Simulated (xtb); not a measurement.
**C2HBrClS− (SMILES [S-]/C(Cl)=C/Br): GFN0-xTB**

What is the vertical singlet–triplet gap of C2HBrClS− at GFN0-xTB? 

The calculation is run with xtb 6.7.1.

6 further runs of the same task are left out: 6 set aside as unsound or not needed.

### Step 1. The molecule

C2HBrClS−: 6 atoms, total charge -1, spin state singlet. SMILES: `[S-]/C(Cl)=C/Br`. Geometry: relaxed at GFN2-xTB.

Bond lengths: S1–C2 1.674 Å, C2–Cl3 1.785 Å, C2–C4 1.339 Å, C4–Br5 1.907 Å, C4–H6 1.074 Å. Angles: S1–C2–Cl3 118.8°, S1–C2–C4 123.7°, Cl3–C2–C4 117.5°, C2–C4–Br5 125.2°, C2–C4–H6 121.6°, Br5–C4–H6 113.1°.

### Step 2. Energy and gradient at GFN0-xTB

in.coord reads:

```
$coord angs
    -0.8353800    -1.4339300     1.4479200  S
    -0.0750300    -0.6378900     0.1872100  C
     0.7927400    -1.6012900    -1.0395300  Cl
    -0.0769700     0.6928000     0.0404800  C
     0.7726100     1.6446600    -1.3763000  Br
    -0.5779700     1.3356500     0.7402100  H
$end
```

On the command line:

```console
xtb in.coord -c -1 --grad --json --gfn 0 | tee xtb.out
```

Log:

```text
* xtb version 6.7.1
[...]
          :  # basis functions                  40          :
[...]
          :  # electrons                        30          :
[...]
 Zeroth order Hamiltonian       ...        0 min,  0.000 sec ( 16.193%)
[...]
         ::                     SUMMARY                     ::
         :::::::::::::::::::::::::::::::::::::::::::::::::::::
         :: total energy             -17.406536751801 Eh    ::
         :: gradient norm              0.066101253649 Eh/a0 ::
         :: HOMO-LUMO gap              3.443705001686 eV    ::
         ::.................................................::
         :: H0 energy                -16.300795597318 Eh    ::
         :: repulsion energy           0.094413470312 Eh    ::
         :: electrostat energy        -1.197751420806 Eh    ::
         :: -> Gsolv                   0.000000000000 Eh    ::
         ::    -> Gsasa                0.000000000000 Eh    ::
         ::    -> Gshift               0.000000000000 Eh    ::
         :: dispersion energy         -0.002403203989 Eh    ::
         :: short-range corr.          0.000000000000 Eh    ::
         :: add. restraining           0.000000000000 Eh    ::
         :: total charge              -1.000000000000 e     ::
         :::::::::::::::::::::::::::::::::::::::::::::::::::::
[...]
        15        2.0000           -0.3808217             -10.3627 (HOMO)
        16                         -0.2542679              -6.9190 (LUMO)
[...]
     #   Z          covCN         q      C6AA      α(0)
     1  16          1.169    -0.313   152.367    20.876
     2   6          2.897     0.087    27.476     8.567
     3  17          1.093    -0.324   107.486    15.849
     4   6          2.955    -0.104    32.261     9.287
     5  35          1.025    -0.375   191.106    22.304
     6   1          0.927     0.030     2.590     2.517
[...]
     #   Z sym  total        # sym  WBO       # sym  WBO       # sym  WBO
 ---------------------------------------------------------------------------
     1  16      1.495 --     2      1.199     4      0.147
     2   6      3.898 --     4      1.677     1      1.199     3      0.935
     3  17      1.135 --     2      0.935
     4   6      3.907 --     2      1.677     5      1.065     6      0.950
                             1      0.147
     5  35      1.277 --     4      1.065
     6   1      0.989 --     4      0.950
 ---------------------------------------------------------------------------
[...]
          | TOTAL ENERGY              -17.406536751801 Eh   |
          | GRADIENT NORM               0.066101253649 Eh/α |
          | HOMO-LUMO GAP               3.443705001686 eV   |
           -------------------------------------------------
[...]
```

Standard error:

```text
normal termination of xtb
```

Run time: 0.03 s. Hardware: 1 thread of Arm Neoverse N1, shared host.

### Step 3. The triplet at the same level

coord reads:

```
$coord
     -1.578639409990     -2.709734981885      2.736172250368  s
     -0.141786151131     -1.205437397638      0.353775627791  c
      1.498061488036     -3.025999546102     -1.964426998332  cl
     -0.145452219812      1.309202259141      0.076496113525  c
      1.460021301147      3.107956968127     -2.600830065322  br
     -1.092205008250      2.524012698356      1.398794174709  h
$end
```

On the command line:

```console
xtb coord -c -1 -u 2 --grad --gfn0 | tee run.log
```

Log (excerpt; [...] marks lines left out):

```text
* xtb version 6.7.1
[...]
          :  # basis functions                  40          :
[...]
          :  # electrons                        30          :
[...]
 Zeroth order Hamiltonian       ...        0 min,  0.000 sec ( 15.121%)
[...]
         ::                     SUMMARY                     ::
         :::::::::::::::::::::::::::::::::::::::::::::::::::::
         :: total energy             -17.280073969942 Eh    ::
         :: gradient norm              0.195339560613 Eh/a0 ::
         :: HOMO-LUMO gap              0.155855318587 eV    ::
         ::.................................................::
         :: H0 energy                -16.174332815456 Eh    ::
         :: repulsion energy           0.094413470310 Eh    ::
         :: electrostat energy        -1.197751420807 Eh    ::
         :: -> Gsolv                   0.000000000000 Eh    ::
         ::    -> Gsasa                0.000000000000 Eh    ::
         ::    -> Gshift               0.000000000000 Eh    ::
         :: dispersion energy         -0.002403203989 Eh    ::
         :: short-range corr.          0.000000000000 Eh    ::
         :: add. restraining           0.000000000000 Eh    ::
         :: total charge              -1.000000000000 e     ::
         :::::::::::::::::::::::::::::::::::::::::::::::::::::
[...]
        16        0.9532           -0.2542679              -6.9190 (HOMO)
        17        0.0468           -0.2485403              -6.7631 (LUMO)
[...]
     #   Z sym  total        # sym  WBO       # sym  WBO       # sym  WBO
 ---------------------------------------------------------------------------
     1  16      1.773 --     2      1.399     5      0.175     3      0.126
     2   6      3.576 --     1      1.399     4      1.157     3      0.982
     3  17      1.192 --     2      0.982     1      0.126
     4   6      3.543 --     5      1.339     2      1.157     6      0.950
     5  35      1.610 --     4      1.339     1      0.175
     6   1      0.989 --     4      0.950
 ---------------------------------------------------------------------------
[...]
          | TOTAL ENERGY              -17.280073969942 Eh   |
          | GRADIENT NORM               0.195339560613 Eh/α |
          | HOMO-LUMO GAP               0.155855318587 eV   |
           -------------------------------------------------
[...]
```

Standard error:

```text
normal termination of xtb
```

It took 0.03 s on 1 thread of Arm Neoverse N1, shared host.

### Step 4. Outcome

Level: GFN0-xTB.

| quantity | value |
| --- | --- |
| singlet: total energy | -17.40654 Eh |
| singlet: HOMO energy | -10.36 eV |
| singlet: LUMO energy | -6.92 eV |
| singlet: HOMO–LUMO gap | 3.44 eV |
| singlet: dispersion energy | -6.31 kJ/mol |
| singlet: largest force on an atom | 2.832 eV/Å |
| singlet: mean polarisability (D4 model) | 79.4 bohr³ |
| triplet: total energy | -17.28007 Eh |
| triplet: HOMO energy (partly filled) | -6.92 eV |
| triplet: LUMO energy | -6.76 eV |
| triplet: dispersion energy | -6.31 kJ/mol |
| triplet: largest force on an atom | 7.679 eV/Å |
| triplet: mean polarisability (D4 model) | 79.4 bohr³ |
| vertical energy of the triplet above the singlet | 3.441 eV |

In words: The method runs without spin polarisation, so open shells lack the exchange term that lowers high spin: such gaps come out too high and can have the wrong sign. The largest force (singlet) is 2.83 eV/Å: the shape isn't a stationary point for this species at this level. At this shape the triplet lies 3.44 eV (332 kJ/mol) above the singlet.
